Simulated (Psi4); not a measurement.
# URPBE/6-31+G(d) (density fitting, Cartesian functions) run of SiHClOF (SMILES O[Si](F)Cl), part 2 of 2

Psi4 1.11. The steps go on from the part before.

## 3. The energy at URPBE/6-31+G(d) (density fitting, Cartesian functions, ddCOSMO acetone)

input.dat reads:

```
memory 1.6 GB

molecule {
  0 2
  O
  Si 1 1.630402
  F 2 1.596132 1 109.7347
  Cl 2 2.040233 3 108.82906 1 116.4759
  H 1 0.96026 2 117.86582 3 -51.28759
  units angstrom
  symmetry c1
}

set globals {
  basis 6-31+G*
  reference uks
  ddx true
  ddx_model cosmo
  ddx_solvent acetone
  ddx_radii_set uff
}

energy("rpbe")
print_variables()
```

Command:

```
$ psi4 -n 1 input.dat output.dat
```

output.dat:

```text
Psi4 1.11 release

  PCM or DDX continuum solvation does not make use of molecular symmetry: further calculations in C1 point group.

   => Loading Basis Set <=

    Name: 6-31+G*
    Role: ORBITAL
    Keyword: BASIS

         ---------------------------------------------------------
                                   SCF
                              UKS Reference
                        1 Threads,   1525 MiB Core
         ---------------------------------------------------------

  ==> Geometry <==

    Molecular point group: c1
    Full point group: C1

    Geometry (in Angstrom), charge = 0, multiplicity = 2:

       Center              X                  Y                   Z               Mass
    ------------   -----------------  -----------------  -----------------  -----------------
         O            0.604131997139    -0.027905066904    -1.656953821914    15.994914619570
         SI           0.604131997139    -0.027905066904    -0.026551821914    27.976926534650
         F            0.604131997139    -1.530290197041     0.512406694269    18.998403162730
         CL          -1.124394465528     0.882594157934     0.561443181229    34.968852682000
         H            1.266534290347    -0.558824974713    -2.105781763384     1.007825032230

  Running in c1 symmetry.

  Rotational constants: A =      0.24210  B =      0.11823  C =      0.08497 [cm^-1]
  Rotational constants: A =   7257.96960  B =   3544.34758  C =   2547.46026 [MHz]
  Nuclear repulsion =  217.611234145844548

  Charge       = 0
  Multiplicity = 2
  Electrons    = 49
  Nalpha       = 25
  Nbeta        = 24

  ==> Algorithm <==

  SCF Algorithm Type is DF.
  DIIS enabled.
  MOM disabled.
  Fractional occupation disabled.
  Guess Type is SAD.
  Energy threshold   = 1.00e-06
  Density threshold  = 1.00e-06
  Integral threshold = 1.00e-12

  ==> Primary Basis <==

  Basis Set: 6-31+G*
    Blend: 6-31+G*
    Number of shells: 38
    Number of basis functions: 86
    Number of Cartesian functions: 86
    Spherical Harmonics?: false
    Max angular momentum: 2

  ==> DFT Potential <==

   => LibXC <=

    Version 7.1.2

   => Composite Functional: RPBE <=

    RPBE GGA Exchange-Correlation Functional

    Deriv               =              1
    GGA                 =           TRUE
    Meta                =          FALSE

    Exchange Hybrid     =          FALSE
    MP2 Hybrid          =          FALSE

   => Exchange Functionals <=

    1.0000    XC_GGA_X_RPBE

   => Correlation Functionals <=

    1.0000     XC_GGA_C_PBE

   => LibXC Density Thresholds  <==

    XC_GGA_C_PBE:  1.00E-12
    XC_GGA_X_RPBE:  1.00E-15

   => Molecular Quadrature <=

    Radial Scheme          =       TREUTLER
    Pruning Scheme         =           NONE
    Nuclear Scheme         =       TREUTLER

    Blocking Scheme        =         OCTREE
    BS radius alpha        =              1
    Pruning alpha          =              1
    Radial Points          =             75
    Spherical Points       =            302
    Total Points           =         109638
    Total Blocks           =            901
    Max Points             =            256
    Max Functions          =             84
    Weights Tolerance      =       1.00E-15

   => Loading Basis Set <=

    Name: (6-31+G* AUX)
    Role: JKFIT
    Keyword: DF_BASIS_SCF

  +----------------------------------------------------------------+
  |                                                                |
  |                        888      888 Y8b    d8Y                 |
  |                        888      888  Y8b  d8Y                  |
  |                        888      888   Y8888Y                   |
  |                    .d88888  .d88888    Y88Y                    |
  |                   d88  888 d88  888    d88b                    |
  |                   888  888 888  888   d8888b                   |
  |                   Y88b 888 Y88b 888  d8Y  Y8b                  |
  |                     Y88888   Y88888 d8Y    Y8b                 |
  |                                                                |
  |                              |
  |                         Version: 0.7.0                         |
  |                                                                |
  +----------------------------------------------------------------+
    enable_fmm              = True
    eta                     = 0.1
    fmm_local_lmax          = 6
    fmm_multipole_lmax      = 9
    incore                  = False
    jacobi_n_diis           = 20
    lmax                    = 9
    logfile                 =
    maxiter                 = 100
    n_lebedev               = 302
    n_proc                  = 1
    shift                   = -1.0
    solvent_kappa           = 0.0
    solvent_epsilon         = 20.493
    solvent_epsilon_optical = 1.841
    tol                     = 1e-08

    DDX numerical integration setup:

    dft_block_scheme     = ATOMIC
    dft_nuclear_scheme   = BECKE
    dft_pruning_scheme   = ROBUST
    dft_radial_points    = 35
    dft_radial_scheme    = BECKE
    dft_spherical_points = 110

    Cavity sphere setup (in Angstrom):

    Charge       X            Y            Z          Radius
    ------   ----------   ----------   ----------   ----------
      8.00     0.604132    -0.027905    -1.656954     1.925000
     14.00     0.604132    -0.027905    -0.026552     2.362250
      9.00     0.604132    -1.530290     0.512407     1.850200
     17.00    -1.124394     0.882594     0.561443     2.170850
      1.00     1.266534    -0.558825    -2.105782     1.587300

    Cavity sphere setup (in Bohr):

    Charge       X            Y            Z          Radius
    ------   ----------   ----------   ----------   ----------
      8.00     1.141644    -0.052733    -3.131189     3.637723
     14.00     1.141644    -0.052733    -0.050176     4.464006
      9.00     1.141644    -2.891829     0.968308     3.496371
     17.00    -2.124798     1.667861     1.060974     4.102312
      1.00     2.393403    -1.056026    -3.979351     2.999562

  ==> Integral Setup <==

  DFHelper Memory: AOs need 0.033 GiB; user supplied 0.890 GiB.
  SCF_SUBTYPE=INCORE selected. In-core MEM_DF algorithm will be used.
  Using in-core AOs.

  ==> MemDFJK: Density-Fitted J/K Matrices <==

    J tasked:                   Yes
    K tasked:                    No
    wK tasked:                   No
    Memory [MiB]:               911
    Algorithm:                 Core
    Schwarz Cutoff:           1E-12
    Mask sparsity (%):       0.7842
    Fitting Condition:        1E-10

   => Auxiliary Basis Set <=

  Basis Set: (6-31+G* AUX)
    Blend: HEAVY-AUG-CC-PVDZ-JKFIT
    Number of shells: 145
    Number of basis functions: 527
    Number of Cartesian functions: 527
    Spherical Harmonics?: false
    Max angular momentum: 3

  Cached 100.0% of DFT collocation blocks in 0.227 [GiB].

  Minimum eigenvalue in the overlap matrix is 9.7090382829E-04.
  Reciprocal condition number of the overlap matrix is 1.1780742694E-04.
    Using symmetric orthogonalization.

  ==> Pre-Iterations <==

  SCF Guess: Superposition of Atomic Densities via on-the-fly atomic UHF (no occupation information).

   -------------------------
    Irrep   Nso     Nmo
   -------------------------
     A         86      86
   -------------------------
    Total      86      86
   -------------------------

  ==> Iterations <==

                           Total Energy        Delta E     RMS |[F,P]|

   @DF-UKS iter SAD:  -925.06976812485573   -9.25070e+02   0.00000e+00
   @DF-UKS iter   1:  -925.06836071986618    1.40740e-03   9.95033e-03 ADIIS/DIIS
   @DF-UKS iter   2:  -923.67602748162176    1.39233e+00   2.20527e-02 ADIIS/DIIS
   @DF-UKS iter   3:  -925.32269130185489   -1.64666e+00   2.62907e-03 ADIIS/DIIS
   @DF-UKS iter   4:  -925.33527560999323   -1.25843e-02   2.07009e-03 ADIIS/DIIS
   @DF-UKS iter   5:  -925.34510075132130   -9.82514e-03   5.45050e-04 ADIIS/DIIS
   @DF-UKS iter   6:  -925.34601637859930   -9.15627e-04   1.03338e-04 ADIIS/DIIS
   @DF-UKS iter   7:  -925.34604974684032   -3.33682e-05   3.77885e-05 DIIS
   @DF-UKS iter   8:  -925.34605592461833   -6.17778e-06   7.06123e-06 DIIS
   @DF-UKS iter   9:  -925.34605615490102   -2.30283e-07   1.74004e-06 DIIS
   @DF-UKS iter  10:  -925.34605616964927   -1.47483e-08   3.20060e-07 DIIS
  Energy and wave function converged.

  ==> Post-Iterations <==

   Electrons on quadrature grid:
      Nalpha   =   25.0000064182 ; deviation = 6.418e-06
      Nbeta    =   24.0000063655 ; deviation = 6.366e-06
      Ntotal   =   49.0000127838 ; deviation = 1.278e-05

   @Spin Contamination Metric:   1.646621157E-03
   @S^2 Expected:                7.500000000E-01
   @S^2 Observed:                7.516466212E-01
   @S   Expected:                5.000000000E-01
   @S   Observed:                5.000000000E-01

    Orbital Energies [Eh]
    ---------------------

    Alpha Occupied:

       1A   -100.717695     2A    -65.547720     3A    -24.319567
       4A    -18.835515     5A     -9.199952     6A     -7.015260
       7A     -7.007651     8A     -7.007311     9A     -5.156564
      10A     -3.562029    11A     -3.561125    12A     -3.559989
      13A     -1.116601    14A     -0.960586    15A     -0.776920
      16A     -0.540138    17A     -0.477835    18A     -0.418030
      19A     -0.406513    20A     -0.388889    21A     -0.358371
      22A     -0.328525    23A     -0.310226    24A     -0.306190
      25A     -0.205210

    Alpha Virtual:

      26A     -0.015501    27A     -0.006375    28A     -0.005635
      29A      0.009555    30A      0.044488    31A      0.047548
      32A      0.057878    33A      0.077775    34A      0.090115
      35A      0.093714    36A      0.129723    37A      0.146896
      38A      0.156641    39A      0.174509    40A      0.219823
      41A      0.244851    42A      0.255804    43A      0.269028
      44A      0.271896    45A      0.317911    46A      0.342839
      47A      0.348577    48A      0.387949    49A      0.401276
      50A      0.500452    51A      0.522161    52A      0.537902
      53A      0.602208    54A      0.608634    55A      0.638002
      56A      0.680698    57A      0.783098    58A      0.797413
      59A      0.801963    60A      0.848562    61A      0.864763
      62A      0.897961    63A      0.982669    64A      1.103896
      65A      1.117050    66A      1.216960    67A      1.240164
      68A      1.409462    69A      1.483475    70A      1.497281
      71A      1.529432    72A      1.638772    73A      1.708550
      74A      1.728772    75A      1.763070    76A      1.806762
      77A      1.914370    78A      1.965888    79A      2.054344
      80A      2.347379    81A      2.559370    82A      2.780685
      83A      2.859507    84A      3.835632    85A      4.215323
      86A      5.450105

    Beta Occupied:

       1A   -100.716935     2A    -65.545373     3A    -24.317737
       4A    -18.833139     5A     -9.199256     6A     -7.013544
       7A     -7.006892     8A     -7.006801     9A     -5.153613
      10A     -3.559545    11A     -3.558093    12A     -3.554880
      13A     -1.112660    14A     -0.955387    15A     -0.772296
      16A     -0.534651    17A     -0.471812    18A     -0.413812
      19A     -0.399184    20A     -0.381884    21A     -0.350324
      22A     -0.323807    23A     -0.307319    24A     -0.303197

    Beta Virtual:

      25A     -0.135078    26A     -0.007039    27A      0.006312
      28A      0.011453    29A      0.027338    30A      0.050038
      31A      0.057708    32A      0.075393    33A      0.086863
      34A      0.096137    35A      0.100746    36A      0.133002
      37A      0.153178    38A      0.161157    39A      0.180550
      40A      0.225496    41A      0.251814    42A      0.261187
      43A      0.275557    44A      0.278536    45A      0.343177
      46A      0.351729    47A      0.359652    48A      0.392635
      49A      0.412912    50A      0.515072    51A      0.541964
      52A      0.555017    53A      0.607417    54A      0.615210
      55A      0.672691    56A      0.688174    57A      0.792419
      58A      0.800293    59A      0.818196    60A      0.855475
      61A      0.878332    62A      0.912715    63A      0.984502
      64A      1.112864    65A      1.121520    66A      1.224800
      67A      1.243966    68A      1.412515    69A      1.487181
      70A      1.501039    71A      1.534142    72A      1.642048
      73A      1.711501    74A      1.732155    75A      1.764311
      76A      1.814040    77A      1.919711    78A      1.968481
      79A      2.060406    80A      2.350731    81A      2.565812
      82A      2.789181    83A      2.877133    84A      3.840253
      85A      4.218255    86A      5.454006

    Final Occupation by Irrep:
              A
    DOCC [    24 ]
    SOCC [     1 ]
    NA   [    25 ]
    NB   [    24 ]

  @DF-UKS Final Energy:  -925.34605616964927

   => Energetics <=

    Nuclear Repulsion Energy =            217.6112341458445485
    One-Electron Energy =               -1712.9263655245072187
    Two-Electron Energy =                 638.5116697065884637
    DFT Exchange-Correlation Energy =     -68.5352893688936007
    Empirical Dispersion Energy =           0.0000000000000000
    VV10 Nonlocal Energy =                  0.0000000000000000
    DD Solvation Energy =                 -0.0073051286814607
    Total Energy =                       -925.3460561696492732

  UHF NO Occupations:
  HONO-2 :   23  A 1.9998453
  HONO-1 :   24  A 1.9995095
  HONO-0 :   25  A 1.0000000
  LUNO+0 :   26  A 0.0004905
  LUNO+1 :   27  A 0.0001547
  LUNO+2 :   28  A 0.0001339
  LUNO+3 :   29  A 0.0000130

Computation Completed

Properties will be evaluated at   0.000000,   0.000000,   0.000000 [a0]

Properties computed using the SCF density matrix

 Multipole Moments:

 ------------------------------------------------------------------------------------
     Multipole            Electronic (a.u.)      Nuclear  (a.u.)        Total (a.u.)
 ------------------------------------------------------------------------------------

 L = 1.  Multiply by 2.5417464519 to convert [e a0] to [Debye]
 Dipole X            :         -0.6886613            1.6628084            0.9741471
 Dipole Y            :         -0.3183704            0.1110261           -0.2073444
 Dipole Z            :          2.4836817           -2.9799914           -0.4963097
 Magnitude           :                                                    1.1127792

 ------------------------------------------------------------------------------------

	total time  =         15 seconds =       0.25 minutes

  Variable Map:
  ----------------------------------------------------------------------------
  "CURRENT ENERGY"              =>    -925.346056169649
  "CURRENT REFERENCE ENERGY"    =>    -925.346056169649
  "DD SOLVATION ENERGY"         =>      -0.007305128681
  "DFT FUNCTIONAL TOTAL ENERGY" =>    -925.338751040968
  "DFT TOTAL ENERGY"            =>    -925.338751040968
  "DFT VV10 ENERGY"             =>       0.000000000000
  "DFT XC ENERGY"               =>     -68.535289368894
  "GRID ELECTRONS ALPHA"        =>      25.000006418227
  "GRID ELECTRONS BETA"         =>      24.000006365539
  "GRID ELECTRONS TOTAL"        =>      49.000012783767
  "NUCLEAR REPULSION ENERGY"    =>     217.611234145845
  "ONE-ELECTRON ENERGY"         =>   -1712.926365524507
  "PCM POLARIZATION ENERGY"     =>       0.000000000000
  "PE ENERGY"                   =>       0.000000000000
  "SCF ITERATION ENERGY"        =>    -925.346056169649
  "SCF ITERATIONS"              =>      10.000000000000
  "SCF TOTAL ENERGY"            =>    -925.346056169649
  "TWO-ELECTRON ENERGY"         =>     638.511669706588
  "XC GRID RADIAL POINTS"       =>      75.000000000000
  "XC GRID SPHERICAL POINTS"    =>     302.000000000000
  "XC GRID TOTAL POINTS"        =>  109638.000000000000

  Array Variable Map:
  ----------------------------------------------------------------------------
  "CURRENT DIPOLE"              =>       0.974147053051 ... -0.496309710234 1 by 3
  "SCF DIPOLE"                  =>       0.974147053051 ... -0.496309710234 1 by 3
  "SCF TOTAL ENERGIES"          =>    -925.069768124856 ... -925.346056169649 1 by 11

    Psi4 run time: 0:00:15.49
```

Wall time 17 s (1 thread of Intel Xeon Platinum 8259CL at 2.50GHz (Skylake/Cascade Lake), shared host); peak memory 0.48 GiB.

## 4. Outcome

This closing draws on all 2 parts.

At URPBE/6-31+G* (density fitting, Cartesian functions):

```
                                            quantity          value
                             gas phase: total energy  -925.33959 Eh
                            gas phase: dipole moment         2.25 D
       gas phase: HOMO energy (highest over α and β)       -5.73 eV
        gas phase: LUMO energy (lowest over α and β)       -3.86 eV
                                     gas phase: ⟨S²⟩          0.752
                      ddCOSMO, acetone: total energy  -925.34606 Eh
                     ddCOSMO, acetone: dipole moment         2.83 D
ddCOSMO, acetone: HOMO energy (highest over α and β)       -5.58 eV
 ddCOSMO, acetone: LUMO energy (lowest over α and β)       -3.68 eV
        ddCOSMO, acetone: solvent term in the energy   -19.2 kJ/mol
                              ddCOSMO, acetone: ⟨S²⟩          0.752
    energy change from gas to solvent at fixed shape      -0.176 eV
```

**Reading.** The solvent model (ddCOSMO, acetone) lowers the energy by 0.18 eV (−17.0 kJ/mol) at the same shape. It holds the electrostatic part alone, without cavity or dispersion terms.
